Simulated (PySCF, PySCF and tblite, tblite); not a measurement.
# 2‐ethylphenol (C₈H₁₀O): conformers and averaged spectra, part 2 of 3

PySCF and tblite. Atoms count from 0.

### 10 Shieldings, conformer 2: wB97X-D/pcSseg-1 in chloroform

Job settings and geometry (Å):

```
{"job": {"xc": "wB97X-D", "basis": "pcSseg-1", "solvent": "chloroform", "kind": "nmr", "pop": false}, "charge": 0, "multiplicity": 1}
C      2.463522    -0.205012     0.244927
C      1.436501    -0.197386    -0.886708
C      0.013995    -0.134133    -0.397344
C     -0.785763    -1.278303    -0.328775
C     -2.085025    -1.235187     0.170744
C     -2.603688    -0.019596     0.615948
C     -1.831465     1.135421     0.556600
C     -0.528231     1.082391     0.056625
O      0.177350     2.236400     0.028074
H      2.310806    -1.077654     0.896995
H      3.492242    -0.243198    -0.144801
H      2.372623     0.690804     0.879427
H      1.641514     0.645536    -1.575411
H      1.560989    -1.099460    -1.505300
H     -0.370136    -2.226847    -0.681552
H     -2.688849    -2.144025     0.210823
H     -3.621323     0.033121     1.010436
H     -2.217167     2.099088     0.894786
H      1.023480     2.078655    -0.403820
```

Standard output:

```text
coarse grid: 15976 points
cycle   1  E = -385.7895215286  dE =  1.765e+00  |g| = 5.884e-01  |ddm| = 4.123e+00
cycle   2  E = -385.8020702167  dE = -1.255e-02  |g| = 5.963e-01  |ddm| = 1.004e+00
cycle   3  E = -385.8603448879  dE = -5.827e-02  |g| = 6.469e-02  |ddm| = 4.827e-01
cycle   4  E = -385.8611531902  dE = -8.083e-04  |g| = 2.618e-02  |ddm| = 8.053e-02
cycle   5  E = -385.8613191881  dE = -1.660e-04  |g| = 5.236e-03  |ddm| = 3.264e-02
cycle   6  E = -385.8613257803  dE = -6.592e-06  |g| = 1.554e-03  |ddm| = 6.871e-03
final grid: 154592 points
cycle   7  E = -385.9265113609  dE = -2.642e-04  |g| = 4.357e-03  |ddm| = 6.234e-02
cycle   8  E = -385.9265153948  dE = -4.034e-06  |g| = 2.606e-03  |ddm| = 1.002e-02
cycle   9  E = -385.9265168746  dE = -1.480e-06  |g| = 8.338e-04  |ddm| = 2.807e-03
cycle  10  E = -385.9265170632  dE = -1.886e-07  |g| = 2.025e-04  |ddm| = 1.338e-03
cycle  11  E = -385.9265170747  dE = -1.153e-08  |g| = 5.771e-05  |ddm| = 2.777e-04
cycle  12  E = -385.9265170761  dE = -1.343e-09  |g| = 1.801e-05  |ddm| = 1.225e-04
cycle  13  E = -385.9265170762  dE = -1.461e-10  |g| = 6.233e-06  |ddm| = 3.879e-05
converged SCF energy = -385.9265170762

GIAO shielding tensors (ppm)
atom      isotropic    diamagn.    paramagn.     s11        s22        s33       span
  0 C      167.983     247.272     -79.289    153.875    165.546    184.527     30.653
  1 C      159.114     246.432     -87.318    147.106    158.362    171.875     24.768
  2 C       51.836     265.015    -213.180    -24.274     15.453    164.328    188.602
  3 C       47.481     252.276    -204.795    -57.904     41.726    158.620    216.524
  4 C       58.936     255.011    -196.075    -48.552     49.535    175.825    224.376
  5 C       49.077     254.905    -205.828    -61.554     34.910    173.875    235.429
  6 C       64.401     254.284    -189.883    -24.787     52.369    165.621    190.409
  7 C       22.740     251.671    -228.931    -70.913     18.566    120.566    191.479
  8 O      228.116     392.598    -164.483    177.227    226.566    280.553    103.326
  9 H       30.383      30.095       0.288     25.896     29.223     36.032     10.136
 10 H       30.108      27.771       2.337     26.032     26.440     37.852     11.819
 11 H       30.223      30.695      -0.472     24.724     30.825     35.121     10.396
 12 H       28.875      31.695      -2.820     25.195     27.942     33.490      8.295
 13 H       28.895      31.191      -2.296     23.825     27.998     34.861     11.036
 14 H       23.974      32.856      -8.882     20.180     23.344     28.399      8.220
 15 H       24.294      30.035      -5.741     20.908     25.371     26.603      5.695
 16 H       23.923      28.997      -5.073     20.593     24.935     26.243      5.650
 17 H       24.239      29.968      -5.729     20.417     24.558     27.744      7.327
 18 H       26.423      34.952      -8.530     16.700     27.012     35.556     18.856
```

Wall time 33 s (1 thread of Arm Neoverse V2, shared host); peak memory 1.1 GiB.

Key values: HOMO -8.22 eV, LUMO 1.52 eV; dipole 2.22 D.

### 11 Single-point energy, conformer 2: CAM-B3LYP/def2-SVPD in chloroform

Changed since step 10:

```diff
@@ -1,2 +1,2 @@
-{"job": {"xc": "wB97X-D", "basis": "pcSseg-1", "solvent": "chloroform", "kind": "nmr", "pop": false}, "charge": 0, "multiplicity": 1}
+{"job": {"xc": "CAM-B3LYP", "basis": "def2-SVPD", "solvent": "chloroform", "kind": "sp"}, "charge": 0, "multiplicity": 1}
 C      2.463522    -0.205012     0.244927
```

Standard output:

```text
coarse grid: 15976 points
cycle   1  E = -385.4856487477  dE =  1.593e+00  |g| = 5.732e-01  |ddm| = 1.738e+01
cycle   2  E = -385.4853310686  dE =  3.177e-04  |g| = 6.307e-01  |ddm| = 3.243e+00
cycle   3  E = -385.5562441448  dE = -7.091e-02  |g| = 7.444e-02  |ddm| = 1.594e+00
cycle   4  E = -385.5572241219  dE = -9.800e-04  |g| = 3.189e-02  |ddm| = 3.453e-01
cycle   5  E = -385.5574707523  dE = -2.466e-04  |g| = 6.125e-03  |ddm| = 1.552e-01
cycle   6  E = -385.5574787352  dE = -7.983e-06  |g| = 2.012e-03  |ddm| = 2.885e-02
final grid: 154592 points
cycle   7  E = -385.6403466854  dE = -4.794e-05  |g| = 3.605e-03  |ddm| = 2.193e-01
cycle   8  E = -385.6403468033  dE = -1.179e-07  |g| = 3.707e-03  |ddm| = 2.547e-02
cycle   9  E = -385.6403502268  dE = -3.423e-06  |g| = 4.818e-04  |ddm| = 1.111e-02
cycle  10  E = -385.6403502728  dE = -4.602e-08  |g| = 2.081e-04  |ddm| = 1.906e-03
cycle  11  E = -385.6403502829  dE = -1.013e-08  |g| = 3.932e-05  |ddm| = 7.398e-04
cycle  12  E = -385.6403502833  dE = -3.939e-10  |g| = 1.433e-05  |ddm| = 2.218e-04
converged SCF energy = -385.6403502833
```

It took 22 s on 1 thread of Arm Neoverse V2, shared host; peak memory 1.3 GiB.

Key values: HOMO -7.66 eV, LUMO 0.83 eV; dipole 2.25 D.

### 12 Shieldings, conformer 3: wB97X-D/pcSseg-1 in chloroform

Job settings and geometry (Å):

```
{"job": {"xc": "wB97X-D", "basis": "pcSseg-1", "solvent": "chloroform", "kind": "nmr", "pop": false}, "charge": 0, "multiplicity": 1}
C      2.634933    -0.630775    -0.187677
C      1.626117     0.496110    -0.312349
C      0.181686     0.109395    -0.136529
C     -0.248019    -1.186988     0.145830
C     -1.600985    -1.498420     0.301398
C     -2.554809    -0.495004     0.173699
C     -2.154072     0.810518    -0.108260
C     -0.800767     1.111098    -0.262259
O     -0.365865     2.363503    -0.537662
H      2.460737    -1.420030    -0.935510
H      3.656575    -0.252787    -0.339428
H      2.602089    -1.100729     0.807645
H      1.859367     1.292319     0.416389
H      1.731495     0.990045    -1.293941
H      0.494507    -1.980879     0.247928
H     -1.903549    -2.524313     0.521502
H     -3.617325    -0.720286     0.291888
H     -2.897987     1.607414    -0.211098
H     -1.123851     2.953998    -0.599456
```

Standard output:

```text
coarse grid: 15976 points
cycle   1  E = -385.7892514054  dE =  1.765e+00  |g| = 5.832e-01  |ddm| = 4.167e+00
cycle   2  E = -385.8031115342  dE = -1.386e-02  |g| = 5.851e-01  |ddm| = 1.064e+00
cycle   3  E = -385.8593280654  dE = -5.622e-02  |g| = 6.442e-02  |ddm| = 4.991e-01
cycle   4  E = -385.8601176174  dE = -7.896e-04  |g| = 2.578e-02  |ddm| = 7.768e-02
cycle   5  E = -385.8602777151  dE = -1.601e-04  |g| = 5.335e-03  |ddm| = 3.234e-02
cycle   6  E = -385.8602844768  dE = -6.762e-06  |g| = 1.683e-03  |ddm| = 7.450e-03
final grid: 154592 points
cycle   7  E = -385.9268798328  dE = -2.222e-04  |g| = 4.245e-03  |ddm| = 6.064e-02
cycle   8  E = -385.9268835084  dE = -3.676e-06  |g| = 2.892e-03  |ddm| = 9.523e-03
cycle   9  E = -385.9268852774  dE = -1.769e-06  |g| = 8.204e-04  |ddm| = 2.695e-03
cycle  10  E = -385.9268854580  dE = -1.806e-07  |g| = 2.239e-04  |ddm| = 1.468e-03
cycle  11  E = -385.9268854710  dE = -1.298e-08  |g| = 6.646e-05  |ddm| = 2.713e-04
cycle  12  E = -385.9268854726  dE = -1.605e-09  |g| = 2.378e-05  |ddm| = 1.395e-04
cycle  13  E = -385.9268854728  dE = -1.754e-10  |g| = 6.939e-06  |ddm| = 4.117e-05
converged SCF energy = -385.9268854728

GIAO shielding tensors (ppm)
atom      isotropic    diamagn.    paramagn.     s11        s22        s33       span
  0 C      173.241     246.553     -73.312    169.111    169.622    180.990     11.880
  1 C      161.871     243.996     -82.125    156.450    159.087    170.075     13.625
  2 C       49.780     261.782    -212.002    -28.131     12.086    165.387    193.518
  3 C       51.604     252.273    -200.669    -57.810     36.735    175.886    233.696
  4 C       59.021     254.323    -195.301    -49.928     50.541    176.451    226.379
  5 C       50.918     255.827    -204.909    -59.947     38.923    173.777    233.724
  6 C       67.363     258.923    -191.561    -18.688     62.893    157.883    176.571
  7 C       23.153     251.309    -228.155    -70.573     19.454    120.579    191.153
  8 O      221.031     391.105    -170.073    178.020    240.066    245.008     66.987
  9 H       30.058      29.806       0.252     25.806     28.184     36.185     10.379
 10 H       29.880      26.506       3.374     24.591     27.843     37.207     12.616
 11 H       30.026      30.008       0.017     25.744     28.151     36.182     10.437
 12 H       28.830      30.116      -1.286     22.523     29.760     34.205     11.682
 13 H       28.808      29.970      -1.162     22.412     29.873     34.139     11.728
 14 H       23.993      33.821      -9.828     19.360     22.875     29.744     10.384
 15 H       24.241      30.340      -6.100     20.668     25.298     26.756      6.088
 16 H       24.008      29.291      -5.282     20.555     25.096     26.374      5.819
 17 H       24.544      30.975      -6.430     20.585     25.229     27.818      7.234
 18 H       26.688      30.838      -4.150     18.043     24.913     37.109     19.066
```

Run time: 33 s. Hardware: 1 thread of Arm Neoverse V2, shared host; peak memory 1.1 GiB.

This run: HOMO -8.16 eV, LUMO 1.62 eV; dipole 1.31 D.

### 13 Single-point energy, conformer 3: CAM-B3LYP/def2-SVPD in chloroform

Changed since step 12:

```diff
@@ -1,2 +1,2 @@
-{"job": {"xc": "wB97X-D", "basis": "pcSseg-1", "solvent": "chloroform", "kind": "nmr", "pop": false}, "charge": 0, "multiplicity": 1}
+{"job": {"xc": "CAM-B3LYP", "basis": "def2-SVPD", "solvent": "chloroform", "kind": "sp"}, "charge": 0, "multiplicity": 1}
 C      2.634933    -0.630775    -0.187677
```

Standard output:

```text
coarse grid: 15976 points
cycle   1  E = -385.4859545388  dE =  1.593e+00  |g| = 5.707e-01  |ddm| = 1.884e+01
cycle   2  E = -385.4866983195  dE = -7.438e-04  |g| = 6.234e-01  |ddm| = 3.037e+00
cycle   3  E = -385.5564360542  dE = -6.974e-02  |g| = 7.381e-02  |ddm| = 1.296e+00
cycle   4  E = -385.5573803929  dE = -9.443e-04  |g| = 3.158e-02  |ddm| = 3.889e-01
cycle   5  E = -385.5576198048  dE = -2.394e-04  |g| = 6.277e-03  |ddm| = 1.445e-01
cycle   6  E = -385.5576280395  dE = -8.235e-06  |g| = 2.172e-03  |ddm| = 3.013e-02
final grid: 154592 points
cycle   7  E = -385.6415216271  dE = -4.765e-05  |g| = 3.891e-03  |ddm| = 2.559e-01
cycle   8  E = -385.6415215677  dE =  5.940e-08  |g| = 4.085e-03  |ddm| = 3.598e-02
cycle   9  E = -385.6415257161  dE = -4.148e-06  |g| = 4.910e-04  |ddm| = 1.176e-02
cycle  10  E = -385.6415257659  dE = -4.979e-08  |g| = 2.085e-04  |ddm| = 2.237e-03
cycle  11  E = -385.6415257767  dE = -1.077e-08  |g| = 4.135e-05  |ddm| = 9.897e-04
cycle  12  E = -385.6415257771  dE = -3.920e-10  |g| = 1.293e-05  |ddm| = 2.333e-04
converged SCF energy = -385.6415257771
```

Wall time 23 s (1 thread of Arm Neoverse V2, shared host); peak memory 1.3 GiB.

In short: HOMO -7.60 eV, LUMO 0.93 eV; dipole 1.26 D.

### 14 Shieldings, conformer 4: wB97X-D/pcSseg-1 in chloroform

Job settings and geometry (Å):

```
{"job": {"xc": "wB97X-D", "basis": "pcSseg-1", "solvent": "chloroform", "kind": "nmr", "pop": false}, "charge": 0, "multiplicity": 1}
C      2.532873    -0.681152    -0.150476
C      1.544122     0.452597    -0.362271
C      0.089555     0.116392    -0.143170
C     -0.358123    -1.139991     0.270547
C     -1.713448    -1.405132     0.462315
C     -2.648945    -0.397401     0.235996
C     -2.231230     0.863639    -0.176905
C     -0.872533     1.121502    -0.364360
O     -0.518516     2.363271    -0.764629
H      3.561125    -0.338171    -0.333456
H      2.489062    -1.067692     0.879181
H      2.333526    -1.520537    -0.834187
H      1.819749     1.291826     0.306644
H      1.667713     0.841301    -1.392387
H      0.370040    -1.933857     0.448529
H     -2.035124    -2.396634     0.787460
H     -3.714264    -0.591430     0.381723
H     -2.942562     1.671103    -0.361388
H      0.439255     2.410361    -0.844458
```

Standard output:

```text
coarse grid: 15976 points
cycle   1  E = -385.7858111108  dE =  1.783e+00  |g| = 5.907e-01  |ddm| = 4.167e+00
cycle   2  E = -385.7979828610  dE = -1.217e-02  |g| = 6.014e-01  |ddm| = 1.056e+00
cycle   3  E = -385.8575663910  dE = -5.958e-02  |g| = 6.394e-02  |ddm| = 5.056e-01
cycle   4  E = -385.8583586379  dE = -7.922e-04  |g| = 2.660e-02  |ddm| = 8.337e-02
cycle   5  E = -385.8585293675  dE = -1.707e-04  |g| = 5.262e-03  |ddm| = 3.397e-02
cycle   6  E = -385.8585361238  dE = -6.756e-06  |g| = 1.679e-03  |ddm| = 7.244e-03
final grid: 154592 points
cycle   7  E = -385.9257044359  dE = -2.143e-04  |g| = 4.166e-03  |ddm| = 6.218e-02
cycle   8  E = -385.9257079617  dE = -3.526e-06  |g| = 2.833e-03  |ddm| = 1.019e-02
cycle   9  E = -385.9257097530  dE = -1.791e-06  |g| = 7.515e-04  |ddm| = 2.944e-03
cycle  10  E = -385.9257099133  dE = -1.603e-07  |g| = 1.940e-04  |ddm| = 1.416e-03
cycle  11  E = -385.9257099240  dE = -1.069e-08  |g| = 5.279e-05  |ddm| = 2.638e-04
cycle  12  E = -385.9257099251  dE = -1.095e-09  |g| = 1.804e-05  |ddm| = 1.169e-04
cycle  13  E = -385.9257099253  dE = -1.339e-10  |g| = 5.705e-06  |ddm| = 3.310e-05
converged SCF energy = -385.9257099253

GIAO shielding tensors (ppm)
atom      isotropic    diamagn.    paramagn.     s11        s22        s33       span
  0 C      173.232     245.442     -72.210    168.749    170.107    180.840     12.092
  1 C      163.855     248.995     -85.140    157.447    162.149    171.971     14.524
  2 C       54.150     265.983    -211.832    -24.000     22.039    164.412    188.411
  3 C       52.200     252.928    -200.728    -57.065     37.634    176.030    233.095
  4 C       59.316     254.399    -195.083    -49.176     50.645    176.479    225.656
  5 C       49.869     255.381    -205.512    -61.462     36.504    174.565    236.026
  6 C       65.597     254.815    -189.218    -22.636     53.766    165.661    188.298
  7 C       22.680     251.855    -229.174    -71.637     19.415    120.263    191.900
  8 O      225.015     391.100    -166.085    173.776    226.434    274.835    101.059
  9 H       29.814      26.780       3.034     24.449     27.771     37.221     12.772
 10 H       29.877      30.059      -0.182     25.487     28.050     36.095     10.608
 11 H       29.951      29.815       0.136     25.712     27.955     36.187     10.475
 12 H       28.991      31.787      -2.796     22.800     29.800     34.372     11.572
 13 H       28.989      31.665      -2.677     22.659     30.063     34.243     11.584
 14 H       23.986      34.173     -10.187     19.266     22.910     29.783     10.516
 15 H       24.237      30.438      -6.201     20.630     25.267     26.814      6.184
 16 H       23.911      29.054      -5.143     20.489     24.965     26.278      5.790
 17 H       24.261      29.646      -5.385     20.338     24.772     27.673      7.335
 18 H       26.451      34.784      -8.333     15.925     27.693     35.735     19.809
```

Run time: 34 s. Hardware: 1 thread of Arm Neoverse V2, shared host; peak memory 1.1 GiB.

In short: HOMO -8.18 eV, LUMO 1.60 eV; dipole 2.39 D.

### 15 Single-point energy, conformer 4: CAM-B3LYP/def2-SVPD in chloroform

Changed since step 14:

```diff
@@ -1,2 +1,2 @@
-{"job": {"xc": "wB97X-D", "basis": "pcSseg-1", "solvent": "chloroform", "kind": "nmr", "pop": false}, "charge": 0, "multiplicity": 1}
+{"job": {"xc": "CAM-B3LYP", "basis": "def2-SVPD", "solvent": "chloroform", "kind": "sp"}, "charge": 0, "multiplicity": 1}
 C      2.532873    -0.681152    -0.150476
```

Standard output:

```text
coarse grid: 15976 points
cycle   1  E = -385.4844723328  dE =  1.608e+00  |g| = 5.757e-01  |ddm| = 1.935e+01
cycle   2  E = -385.4832741914  dE =  1.198e-03  |g| = 6.367e-01  |ddm| = 3.299e+00
cycle   3  E = -385.5559980004  dE = -7.272e-02  |g| = 7.352e-02  |ddm| = 1.618e+00
cycle   4  E = -385.5569508839  dE = -9.529e-04  |g| = 3.233e-02  |ddm| = 4.215e-01
cycle   5  E = -385.5572034509  dE = -2.526e-04  |g| = 6.143e-03  |ddm| = 1.757e-01
cycle   6  E = -385.5572114578  dE = -8.007e-06  |g| = 2.154e-03  |ddm| = 3.084e-02
final grid: 154592 points
cycle   7  E = -385.6404393364  dE = -5.089e-05  |g| = 3.784e-03  |ddm| = 2.439e-01
cycle   8  E = -385.6404393676  dE = -3.121e-08  |g| = 3.933e-03  |ddm| = 2.997e-02
cycle   9  E = -385.6404432015  dE = -3.834e-06  |g| = 4.916e-04  |ddm| = 1.296e-02
cycle  10  E = -385.6404432495  dE = -4.804e-08  |g| = 2.131e-04  |ddm| = 2.140e-03
cycle  11  E = -385.6404432602  dE = -1.069e-08  |g| = 4.262e-05  |ddm| = 8.295e-04
cycle  12  E = -385.6404432606  dE = -4.120e-10  |g| = 1.515e-05  |ddm| = 2.524e-04
converged SCF energy = -385.6404432606
```

It took 23 s on 1 thread of Arm Neoverse V2, shared host; peak memory 1.3 GiB.

Key values: HOMO -7.62 eV, LUMO 0.93 eV; dipole 2.41 D.

### 16 Couplings, conformer 1: B3LYP/pcSseg-1+pcJ-1

Job settings and geometry (Å):

```
{"job": {"xc": "B3LYP", "basis": {"default": "pcSseg-1", "H": "pcJ-1"}, "nuclei": ["H", "F", "P", "Si", "B"], "kind": "j"}, "charge": 0, "multiplicity": 1}
C     -2.514812    -0.154038     0.427592
C     -1.610621     0.126200    -0.770330
C     -0.151119    -0.049575    -0.455960
C      0.556311    -1.192558    -0.830251
C      1.902421    -1.368238    -0.506893
C      2.565432    -0.377847     0.211684
C      1.884126     0.774905     0.598033
C      0.537313     0.940109     0.269174
O     -0.159241     2.046280     0.623992
H     -2.280101     0.526978     1.258727
H     -3.575259    -0.016567     0.165235
H     -2.384350    -1.185971     0.788272
H     -1.877540    -0.541845    -1.604285
H     -1.782548     1.156726    -1.119751
H      0.030213    -1.965802    -1.397747
H      2.428624    -2.273223    -0.817335
H      3.619235    -0.495251     0.475128
H      2.400561     1.558266     1.162343
H      0.423319     2.647173     1.100351
```

Standard output:

```text
coarse grid: 15976 points
cycle   1  E = -385.8872098763  dE =  1.304e+00  |g| = 7.182e-01  |ddm| = 3.971e+00
cycle   2  E = -385.8097088151  dE =  7.750e-02  |g| = 9.735e-01  |ddm| = 1.622e+00
cycle   3  E = -385.9943707874  dE = -1.847e-01  |g| = 1.250e-01  |ddm| = 1.014e+00
cycle   4  E = -385.9973687446  dE = -2.998e-03  |g| = 4.233e-02  |ddm| = 1.374e-01
cycle   5  E = -385.9977609030  dE = -3.922e-04  |g| = 1.278e-02  |ddm| = 4.612e-02
cycle   6  E = -385.9977953420  dE = -3.444e-05  |g| = 5.820e-03  |ddm| = 1.733e-02
cycle   7  E = -385.9978043364  dE = -8.994e-06  |g| = 1.260e-03  |ddm| = 6.763e-03
final grid: 154592 points
cycle   8  E = -386.0809903285  dE = -5.390e-05  |g| = 7.117e-03  |ddm| = 4.232e-02
cycle   9  E = -386.0809795028  dE =  1.083e-05  |g| = 9.741e-03  |ddm| = 1.506e-02
cycle  10  E = -386.0810029417  dE = -2.344e-05  |g| = 1.434e-03  |ddm| = 9.574e-03
cycle  11  E = -386.0810033914  dE = -4.497e-07  |g| = 2.818e-04  |ddm| = 1.401e-03
cycle  12  E = -386.0810034049  dE = -1.347e-08  |g| = 1.744e-04  |ddm| = 3.907e-04
cycle  13  E = -386.0810034123  dE = -7.439e-09  |g| = 3.129e-05  |ddm| = 1.945e-04
cycle  14  E = -386.0810034125  dE = -1.950e-10  |g| = 1.057e-05  |ddm| = 3.827e-05
converged SCF energy = -386.0810034125

Indirect spin-spin couplings (Hz)
  i      j    bonds     total        FC       PSO       DSO        SD
  9 H   10 H    2    -14.124   -14.015     2.286    -2.394         -
  9 H   11 H    2    -13.817   -13.718     2.165    -2.264         -
  9 H   12 H    3     16.530    16.894     2.277    -2.641         -
  9 H   13 H    3      4.536     4.576     0.180    -0.220         -
  9 H   15 H    6     -0.181    -0.023     0.689    -0.847         -
 10 H   11 H    2    -13.502   -13.367     2.356    -2.491         -
 10 H   12 H    3      3.839     3.935     0.295    -0.391         -
 10 H   13 H    3      4.264     4.325     0.241    -0.302         -
 10 H   16 H    7     -0.293    -0.135     0.767    -0.924         -
 10 H   18 H    6     -0.221    -0.004     1.238    -1.456         -
 11 H   12 H    3      4.565     4.646     0.327    -0.407         -
 11 H   13 H    3     16.154    16.511     2.290    -2.646         -
 11 H   14 H    5      0.157     0.070    -0.572     0.659         -
 11 H   17 H    6     -0.160    -0.015     0.638    -0.782         -
 11 H   18 H    6     -0.246    -0.006     1.229    -1.469         -
 12 H   13 H    2    -14.018   -14.023     1.791    -1.786         -
 12 H   14 H    4     -0.238    -0.543    -1.654     1.958         -
 12 H   16 H    6     -0.337    -0.139     0.895    -1.092         -
 12 H   17 H    5      0.428     0.648     1.128    -1.348         -
 12 H   18 H    5     -0.310     0.010     1.790    -2.111         -
 13 H   14 H    4     -0.835    -0.662     0.984    -1.157         -
 13 H   15 H    5      0.295     0.494     0.988    -1.187         -
 13 H   16 H    6     -0.811    -0.612     0.910    -1.109         -
 13 H   18 H    5     -0.161     0.085     1.604    -1.851         -
 14 H   15 H    3      8.184     8.392     0.077    -0.285         -
 14 H   16 H    4      1.152     1.460     1.466    -1.774         -
 14 H   18 H    5      0.590     0.887     1.490    -1.787         -
 15 H   16 H    3      8.327     8.569     0.195    -0.436         -
 15 H   17 H    4      0.572     0.889     1.457    -1.774         -
 16 H   17 H    3      8.704     8.919     0.066    -0.280         -
 17 H   18 H    4      0.212    -0.166    -2.196     2.574         -
```

Run time: 45 s. Hardware: 1 thread of Arm Neoverse V2, shared host; peak memory 1.1 GiB.

In short: HOMO -6.16 eV, LUMO -0.31 eV; dipole 1.24 D.

(Continued in part 3 of 3.)
